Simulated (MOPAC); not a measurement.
# C2H7ClSi2 (SMILES C=C[SiH2][SiH2]Cl) at PM6-D3

What is the vertical ionisation energy of C2H7ClSi2 at PM6-D3? 

The calculation is run with MOPAC 23.2.5.

4 further runs of the same task are left out: 1 that didn't finish, 3 set aside as unsound or not needed.

**1. The molecule**

C2H7ClSi2: 12 atoms, total charge 0, spin state singlet. SMILES: `C=C[SiH2][SiH2]Cl`. Geometry: optimised at PM6-D3. This is one conformer, not always the lowest.

Bond lengths: C1–C2 1.331 Å, C2–Si3 1.853 Å, Si3–Si4 2.044 Å, Si4–Cl5 2.101 Å, C1–H6 1.086 Å, C1–H7 1.086 Å, C2–H8 1.103 Å, Si3–H9 1.525 Å, Si3–H10 1.496 Å, Si4–H11 1.493 Å, Si4–H12 1.503 Å. Some angles: C1–C2–Si3 125.1°, C2–Si3–Si4 127.5°, Si3–Si4–Cl5 128.1°, C1–C2–H8 119.3°, Si3–C2–H8 115.6°, C2–C1–H6 124.6°, C2–C1–H7 123.1°, C2–Si3–H9 109.4°, C2–Si3–H10 110.8°, Si4–Si3–H9 84.8°.

**2. The harmonic vibrations at PM6-D3**

The input, c2h7clsi2.mop:

```
PM6-D3 FORCE THERMO(298,398,100) AUX(PRECISION=6) T=10M THREADS=1


C     -0.353391 +1     1.977273 +1     1.652547 +1
C     -0.568938 +1     0.714992 +1     1.289203 +1
Si     0.548376 +1    -0.285899 +1     0.200992 +1
Si     0.058621 +1    -1.256568 +1    -1.530393 +1
Cl    -0.499454 +1    -0.416964 +1    -3.373719 +1
H      0.515834 +1     2.561851 +1     1.366820 +1
H     -1.041240 +1     2.540168 +1     2.277063 +1
H     -1.484475 +1     0.203480 +1     1.629701 +1
H      0.698452 +1    -1.688142 +1     0.780485 +1
H      1.914903 +1     0.320925 +1     0.140941 +1
H     -0.938873 +1    -2.330409 +1    -1.246875 +1
H      1.398376 +1    -1.909098 +1    -1.725187 +1
```

The run is started by

```sh
$ mopac c2h7clsi2.mop
```

c2h7clsi2.out:

```text
MOPAC v23.2.5
PM6-D3 CALCULATION RESULTS
[...]
           Empirical Formula: C2 H7 Si2 Cl  =    12 atoms
      MOLECULAR POINT GROUP   :   C1
[...]
 DIPOLE           X         Y         Z       TOTAL
 POINT-CHG.     0.101    -0.089     3.249     3.252
 HYBRID        -1.169    -0.969    -0.858     1.744
 SUM           -1.067    -1.058     2.391     2.824
          GRADIENT NORM =   0.12827
[...]
          ZERO POINT ENERGY      45.698 KCAL/MOL
[...]
 FREQUENCY            26.41         C  1 -- C  2         +34.3% (999.0%)      0.0%
[...]
 FREQUENCY            77.70         C  2 -- Si 3         +24.4% (389.5%)      0.3%
[...]
 FREQUENCY          2106.06         Si 4 -- H 11         +70.8% ( 84.3%)     99.3%
[...]
 FREQUENCY          2696.22         C  1 -- H  7         +36.9% ( 62.5%)     98.3%
[...]
 FREQUENCY          2723.06         C  2 -- H  8         +65.7% ( 82.2%)     99.8%
[...]
 FREQUENCY          2772.03         C  1 -- H  6         +49.5% ( 70.7%)     94.0%
[...]
   TEMP. (K)   PARTITION FUNCTION   H.O.F.    ENTHALPY  HEAT CAPACITY ENTROPY
                                   KCAL/MOL   CAL/MOLE    CAL/K/MOL  CAL/K/MOL
 298.00  VIB.     0.6295D+03                  3770.7841    23.6678    25.4610
         ROT.     0.4059D+06                   888.2803     2.9808    28.6432
         INT.     0.2555D+09                  4659.0644    26.6486    54.1042
         TRA.     0.1314D+28                  1480.4672     4.9680    40.3256
         TOT.                      -20.094    6139.5316    31.6166    94.4298
 298.00  VIB.     0.6295D+03                  3770.7841    23.6678    25.4610
         ROT.     0.4059D+06                   888.2803     2.9808    28.6432
[...]
           FORCE CONSTANT IN CARTESIAN COORDINATES (Millidynes/A)
    ATOM   CHEMICAL       X               Y               Z
   NUMBER   SYMBOL  FORCE CONSTANT  FORCE CONSTANT  FORCE CONSTANT
      1       C       17.765960        6.233336        2.095921
      2       C       17.398279        5.872188        1.607392
      3      Si        4.917955        4.746641        2.776225
      4      Si        3.226716        3.453317        3.555350
      5      Cl        0.141117        0.208926        1.805168
      6       H        1.967663        2.936450        0.351671
      7       H        1.859126        3.027066        0.342275
      8       H        1.590786        3.194481        0.349517
      9       H        1.390375        0.322544        1.230101
     10       H        0.897232        1.714814        0.412224
[...]
 * JOB ENDED NORMALLY *
[...]
```

Run time: 0.36 s. Hardware: 1 thread of Intel Xeon 6975P-C (Granite Rapids), shared host.

**3. The doublet cation: the energy at PM6-D3**

The input, input.mop:

```
PM6-D3 CHARGE=1 UHF DOUBLET DISP 1SCF AUX(PRECISION=6) T=10M THREADS=1
C2H7ClSi2

C -0.353391 1 1.977273 1 1.652547 1
C -0.568938 1 0.714992 1 1.289203 1
Si 0.548376 1 -0.285899 1 0.200992 1
Si 0.058621 1 -1.256568 1 -1.530393 1
Cl -0.499454 1 -0.416964 1 -3.373719 1
H 0.515834 1 2.561851 1 1.366820 1
H -1.041240 1 2.540168 1 2.277063 1
H -1.484475 1 0.203480 1 1.629701 1
H 0.698452 1 -1.688142 1 0.780485 1
H 1.914903 1 0.320925 1 0.140941 1
H -0.938873 1 -2.330409 1 -1.246875 1
H 1.398376 1 -1.909098 1 -1.725187 1
```

The run is started by

```sh
$ mopac input.mop
```

input.out, shortened:

```text
MOPAC v23.2.5
PM6-D3 CALCULATION RESULTS
[...]
           Empirical Formula: C2 H7 Si2 Cl  =    12 atoms
      MOLECULAR POINT GROUP   :   C1
[...]
     SCF FIELD WAS ACHIEVED
[...]
                              SUM =        178.56457 KCAL/MOL = FINAL HEAT OF FORMATION
          TOTAL ENERGY            =       -732.34172 EV
          ELECTRONIC ENERGY       =      -2421.87127 EV
          CORE-CORE REPULSION     =       1689.52955 EV
          COSMO AREA              =        160.96 SQUARE ANGSTROMS
          COSMO VOLUME            =        156.82 CUBIC ANGSTROMS
          IONIZATION POTENTIAL    =         13.735713 EV
          ALPHA SOMO LUMO (EV)    =        -13.736 -5.522
          BETA  SOMO LUMO (EV)    =        -14.832 -8.410
          NO. OF ALPHA ELECTRONS  =         15
          NO. OF BETA  ELECTRONS  =         14
          MOLECULAR WEIGHT        =        122.7013         POINT GROUP:  C1
[...]
                             CARTESIAN COORDINATES
   1    C       -0.353391000     1.977273000     1.652547000
[...]
              NET ATOMIC CHARGES AND DIPOLE CONTRIBUTIONS
  ATOM NO.   TYPE          CHARGE      No. of ELECS.   s-Pop       p-Pop       d-Pop
    1          C          -0.033041        4.0330     1.12731     2.90573
    2          C          -0.596910        4.5969     1.14208     3.45483
    3         Si           0.650436        3.3496     1.16136     1.64606     0.54214
    4         Si           0.647806        3.3522     1.17251     1.56626     0.61343
    5         Cl          -0.178991        7.1790     1.99571     5.18108     0.00221
    6          H           0.144416        0.8556     0.85558
    7          H           0.161240        0.8388     0.83876
    8          H           0.207672        0.7923     0.79233
    9          H           0.013341        0.9867     0.98666
   10          H          -0.004806        1.0048     1.00481
   11          H          -0.008218        1.0082     1.00822
   12          H          -0.002945        1.0029     1.00295
 DIPOLE           X         Y         Z       TOTAL
 POINT-CHG.     2.518    -1.837     3.899     4.992
 HYBRID        -1.109     1.385     0.026     1.774
 SUM            1.409    -0.452     3.925     4.195
[...]
                    (S**2)  =    0.757012
[...]
 * JOB ENDED NORMALLY *
[...]
```

Run time: 0.04 s. Hardware: 1 thread of Intel Xeon 6975P-C (Granite Rapids), shared host.

**4. Outcome**

At PM6-D3:

```
                                          quantity           value
                  run 2, PM6-D3: heat of formation  -20.1 kcal/mol
         run 2, PM6-D3: lowest harmonic wavenumber         26 cm⁻¹
        run 2, PM6-D3: highest harmonic wavenumber       2772 cm⁻¹
                  run 2, PM6-D3: zero-point energy    191.2 kJ/mol
                      doublet cation: total energy    -26.91306 Eh
        doublet cation: HOMO energy (over α and β)       -13.74 eV
        doublet cation: LUMO energy (over α and β)        -8.41 eV
                 doublet cation: dispersion energy   -10.31 kJ/mol
                 doublet cation: heat of formation  178.6 kcal/mol
                              doublet cation: ⟨S²⟩           0.757
vertical ionisation energy (to the doublet cation)        8.615 eV
```

Removing an electron at fixed nuclei costs 8.61 eV (199 kcal/mol). All 30 modes (run 2, PM6-D3) are real, though the softest (26 cm⁻¹) is within numerical noise.
